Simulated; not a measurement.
# LaBi (P6_3/mmc, relaxed from the wurtzite prototype): testing the settings of Wannier runs, part 2 of 2

Which of these Wannier inputs for LaBi (P6_3/mmc, relaxed from the wurtzite prototype) end well? Each is run as it stands.

Plane waves, PAW; the settings change from run to run, as each input shows; no spin-orbit coupling unless a run is so named. The steps go on from the part before.

### 4 Try 3

Input file input.yaml:

```yaml
crystal:
  lattice:
    - [5.6396865427, 0.0, 0.0]
    - [-2.8198432714, 4.8841118153, 0.0]
    - [0.0, 0.0, 6.5939480432]
  atoms:
    - { symbol: La, position: [0.3333333333, 0.6666666667, -0.0625] }
    - { symbol: La, position: [0.6666666667, 0.3333333333, 0.4375] }
    - { symbol: Bi, position: [0.3333333333, 0.6666666667, 0.4375] }
    - { symbol: Bi, position: [0.6666666667, 0.3333333333, 0.9375] }
kpoints:
  mp_grid: { grid: [6, 6, 4] }
  band_path:
    path:
      - [[0.0, 0.0, 0.0], [0.5, 8.806436782774e-18, -2.922139839711e-20], [0.3333333333333, 0.3333333333333, -5.844279679387e-20], [0.0, 0.0, 0.0], [2.003634018182e-47, 7.312537806578e-37, 0.5], [0.5, 8.790375617582e-18, 0.5], [0.3333333333333, 0.3333333333333, 0.5], [2.003634018182e-47, 7.312537806578e-37, 0.5]]
      - [[0.5, 8.790375617582e-18, 0.5], [0.5, 8.806436782774e-18, -2.922139839711e-20]]
      - [[0.3333333333333, 0.3333333333333, 0.5], [0.3333333333333, 0.3333333333333, -5.844279679387e-20]]
    npoints: 10
hamiltonian:
  xc: pbe
scf:
  occupations: { method: fermi_dirac, width: 0.02 }
  n_extra_bands: 6
output:
  forces: false
  stress: false
  eigenvalues: true
  wannier:
    kmesh: [5, 5, 5]
    projections: [{ species: La, l: d, shell: 5 }, { species: Bi, l: p, shell: 6 }]
    minimise: true
    write_hr: true
    conv_tol: 1.0e-08
    max_iter: 1000
  write_density: true
  write_potential: true
  elf: true
  volumetric_format: npy
```

Started as:

```console
$ dft run input.yaml --threads 4 --pin off --max-ram 3686MiB --backend cpu --events-out ev --progress --plain --runs-dir out
```

Output:

```text
Warning: RAYON_NUM_THREADS=4 ignored (pool sized by the plan → 4); use --threads N
La: projections on atomic orbitals take those of the free atom [Kr 4d10] 4f0 5s2 5p6 5d1 6s2, of charge +0.00 (hamiltonian.pseudopotentials.projection_atoms); the dataset's partial waves leave at most 1.9e-5 of an orbital's norm unspanned inside its sphere
scf.n_extra_bands = 6 over 26 filled bands (N_el = 52.0): the run solves 32 bands
Engine: dft, aarch64-unknown-linux-gnu
Pseudopotentials: kind: paw
Pseudopotential: La, paw, valence charge 11, recommended cutoff 420 eV (normal), La.paw
Pseudopotential: Bi, paw, valence charge 15, recommended cutoff 420 eV (normal), Bi.paw
Functional definition: PBE
  parameter kappa = 0.804
  parameter beta = 0.06672455060314922
  exchange = pbe_x(kappa = kappa, mu = beta*pi^2/3)
  correlation = pbe_c(beta = beta)
Crystal: 4 atoms, lattice volume = 181.629 Å³
Basis set: ecut = 420 eV, 3587 PW (Γ)
Bands: 32, of which v1, the nominal top of the filled ones, is band 26 counted from 1 (25 counted from 0)
Symmetry: 24 space group operations
Space group: P63/mmc (ITA 194), of the structure as read, at distance tolerance 5.7e-5 Å
k-points: 21 of 144
Non-local potential: La, projectors of the file, l = 0: 3, l = 1: 2, l = 2: 2, l = 3: 3
Non-local potential: Bi, projectors of the file, l = 0: 2, l = 1: 2, l = 2: 2, l = 3: 2
PAW form: soft (Blöchl's): semilocal exchange-correlation on the pseudo side does not see the compensation charge
PAW one-centre angular grid: La, 590 points (default); XC on 64 Gauss nodes
PAW one-centre angular grid: Bi, 590 points (default); XC on 64 Gauss nodes
Initial density: superposition of atomic densities (neutral atoms: chi_scale 0, normalization atom), corrected by the library's trained network
Initial wavefunctions: pseudopotential atomic-orbital guess
Functional: x = pbe(κ = 0.804, μ = 0.2195149727645171), c = pbe(β = 0.06672455060314922)
SCF iter   1: F=—  HF=-37296.567412 eV  |F-HF|=—  |Δ(HF+E_count)|=         —  Δρ=2.06e-3  dr2=1.22e-2  ethr=1.77e-3  ⟨swp⟩=7.6  Hψ=3117  notcnv=0
preconditioner: auto → Resta (q_TF=auto, 2.215 Å⁻¹)  ε∞=6.1  [insulator: Δε(μ)=0.265 eV  Ē_g=4.891 eV  σ=0.020 eV  W_gap=0.51  n_scr=22 (ndim 8)  ℏωp=11.0 eV  f_vac=0.114  D(μ)=0.36/eV (n_scr^D=0)  ε∞_Penn≈6.1]
SCF iter   2: F=—  HF=-37296.567224 eV  |F-HF|=—  |Δ(HF+E_count)|=   1.89e-4  Δρ=1.17e-3  dr2=4.82e-3  ethr=2.35e-5  ⟨swp⟩=4.7  Hψ=1664  notcnv=0  defer=21
SCF iter   3: F=—  HF=-37296.567359 eV  |F-HF|=—  |Δ(HF+E_count)|=   1.35e-4  Δρ=2.20e-4  dr2=2.57e-4  ethr=9.28e-6  ⟨swp⟩=3.7  Hψ=1071  notcnv=0  defer=21
SCF iter   4: F=—  HF=-37296.567528 eV  |F-HF|=—  |Δ(HF+E_count)|=   1.69e-4  Δρ=9.21e-5  dr2=4.94e-5  ethr=4.95e-7  ⟨swp⟩=2.4  Hψ=1159  notcnv=0  defer=21
SCF iter   5: F=—  HF=-37296.567604 eV  |F-HF|=—  |Δ(HF+E_count)|=   7.52e-5  Δρ=3.14e-5  dr2=4.22e-6  ethr=9.50e-8  ⟨swp⟩=2.0  Hψ=850  notcnv=0  defer=21
SCF iter   6: F=—  HF=-37296.567612 eV  |F-HF|=—  |Δ(HF+E_count)|=   8.73e-6  Δρ=1.17e-5  dr2=3.62e-7  ethr=8.11e-9  ⟨swp⟩=2.8  Hψ=1234  notcnv=0  defer=21
SCF iter   7: F=-37296.567613 eV  HF=-37296.567613 eV  |F-HF|=3.22e-8  |Δ(HF+E_count)|=   2.99e-7  Δρ=3.61e-6  dr2=4.27e-8  ethr=1.92e-10  ⟨swp⟩=12.4  Hψ=2885  notcnv=0
SCF 1 converged in 7 iterations: F = -37296.567613 eV  dr2 = 4.27e-8
NSCF: frozen V_eff on 93 k-points
NSCF: frozen V_eff on 19 k-points
WARN: eigensolver did not converge in 14 slots of this pass, the one above among them; of largest residual over every band (k=7): 1 band(s) unlocked (lowest unlocked band 31, counted from 0; max residual 1.64e-3 eV among the unlocked bands, 1.64e-3 eV over every band); of lowest unlocked band (k=17): band 30
the Wannier pass solved 19 of the 125 points of its mesh, and has the states at the others by symmetry: states obtained by the crystal's operations at points that were solved too leave a residual of 1.31e-13 eV (read by the count's bands and the next), within 5.56e-6 eV
NSCF: frozen V_eff on 19 k-points
the Wannier pass solved 19 of the 125 points of its mesh, and has the states at the others by symmetry: states obtained by the crystal's operations at points that were solved too leave a residual of 2.91e-13 eV (read by the count's bands and the next), within 5.56e-6 eV
NSCF: frozen V_eff on 19 k-points
the Wannier pass solved 19 of the 125 points of its mesh, and has the states at the others by symmetry: states obtained by the crystal's operations at points that were solved too leave a residual of 4.46e-13 eV (read by the count's bands and the next), within 5.56e-6 eV
SCF converged after 7 iterations
Free energy (F): -37296.567613 eV
Harris-Foulkes:  -37296.567613 eV  (|F-HF|=3.22e-8)
Internal energy: -37296.567147 eV  (E = F + TS)
E sigma→0 (E₀):  -37296.567380 eV
Entropy (-TS):   -0.000466 eV (-0.117 meV/atom)
Fermi energy:    7.478053 eV
--- Per-component energies (eV) ---
  E_band       = -440.228902
  E_kinetic    = 989.023688
  E_local      = -4804.619949  (includes V_loc(G=0)·N_el)
  E_nonlocal   = 1306.240972
  E_hartree    = 1675.155432
  E_xc         = -578.090149
  E_vxc        = -579.937407  (∫ρ·V_xc dr)
  E_paw        = -32161.340570  (= ΣΔE_a)
  E_vpaw       = -701.240858  (= ΣTr[D̂ρ^β])
  E_aug_tail   = -0.000890  (compensation charges beyond the density's cutoff)
  E_ewald      = -3722.935680
  E_smearing   = -0.000466  (= −TS)
  E_closure    = -0.000000  (closes the sum)
  Σ components = -37296.567613   (vs F -37296.567613, Δ=0.00e0)
--- Band table (eV; the first three rows and the last of 21) ---
  k-point 0: bands = ["-25.7457", "-25.7318", "-14.2843", "-14.2742", "-14.2714", "-14.2714", "-14.2705", "-14.2705", "-14.2389", "-14.2389", "-14.2297", "-14.2297", "-9.4977", "-9.4524", "-9.4524", "-9.3883", "-9.3883", "-9.3340", "-2.8318", "-2.4918", "5.8189", "5.8189", "5.9165", "5.9165", "6.0726", "7.5255", "8.1696", "8.1696", "8.3908", "8.8528", "8.8528", "8.9177"]
  k-point 1: bands = ["-25.7433", "-25.7335", "-14.2913", "-14.2843", "-14.2717", "-14.2717", "-14.2712", "-14.2712", "-14.2372", "-14.2372", "-14.2308", "-14.2308", "-9.4715", "-9.4420", "-9.4420", "-9.3966", "-9.3966", "-9.3566", "-2.6739", "-2.4253", "5.5615", "5.7431", "5.7431", "5.7913", "5.7913", "6.2972", "8.4814", "8.4814", "8.5222", "8.8598", "8.8598", "8.8615"]
  k-point 2: bands = ["-25.7381", "-25.7381", "-14.2964", "-14.2964", "-14.2720", "-14.2720", "-14.2720", "-14.2720", "-14.2338", "-14.2338", "-14.2338", "-14.2338", "-9.4183", "-9.4183", "-9.4183", "-9.4183", "-9.4123", "-9.4123", "-2.4311", "-2.4311", "5.3107", "5.3107", "5.6787", "5.6787", "5.6787", "5.6787", "8.7272", "8.7272", "8.7949", "8.7949", "8.7949", "8.7949"]
  k-point 20: bands = ["-25.7370", "-25.7370", "-14.3035", "-14.3035", "-14.2644", "-14.2644", "-14.2551", "-14.2551", "-14.2356", "-14.2356", "-14.2346", "-14.2346", "-9.5898", "-9.5898", "-9.4542", "-9.4542", "-9.3104", "-9.3104", "-2.1575", "-2.1575", "4.7491", "4.7491", "6.1297", "6.1297", "6.1441", "6.1441", "8.4774", "8.4774", "8.7807", "8.7807", "8.8762", "8.8762"]
Wannier search: line search 1 of at most 1000: gauge-dependent spread (as the search counts it) 9.0186308 Å², largest recent change 2.7e0 Å² and fall left 1.5e-2 Å² against conv_tol 1.0e-8 Å², 0 stops escaped
Wannier search: line search 100 of at most 1000: gauge-dependent spread (as the search counts it) 8.9627880 Å², largest recent change 1.6e-7 Å² and fall left 2.7e-8 Å² against conv_tol 1.0e-8 Å², 1 stop escaped
WARN: <dir> 202 periodic images of 158 elements of H(R) lie 4.88e-4 to 1.95e-3 Å beyond their element's nearest image, near the 9.77e-4 Å window within which an element is shared among its images; whether they share it moves the interpolated H(k) by 1.6e-2 eV (Frobenius norm, root mean square over the Brillouin zone); at the model's own mesh points H(k) does not change
```

Wall time 25 s (4 threads of Arm Neoverse V1, shared host); peak memory 0.91 GiB.

The run ended, but the log doubts its result. The cause: the eigensolver left some bands unconverged. The analysis is set aside.

### 5 Summary

The summary covers parts 1 to 2.

| try | settings | ended | fault | time |
| --- | --- | --- | --- | --- |
| 1 | r2SCAN, 8 functions, 6×6×4 | ended with warnings | the eigensolver left some bands unconverged | 21 s |
| 2 | r2SCAN, 10 functions, 6×6×4 | ended with warnings | the eigensolver left some bands unconverged | 63 s |
| 3 | PBE, 16 functions, 5×5×5 | ended with warnings | the eigensolver left some bands unconverged | 25 s |

In words: 3 ended with warnings. No run passed without a fault or warning, so no result is quoted.
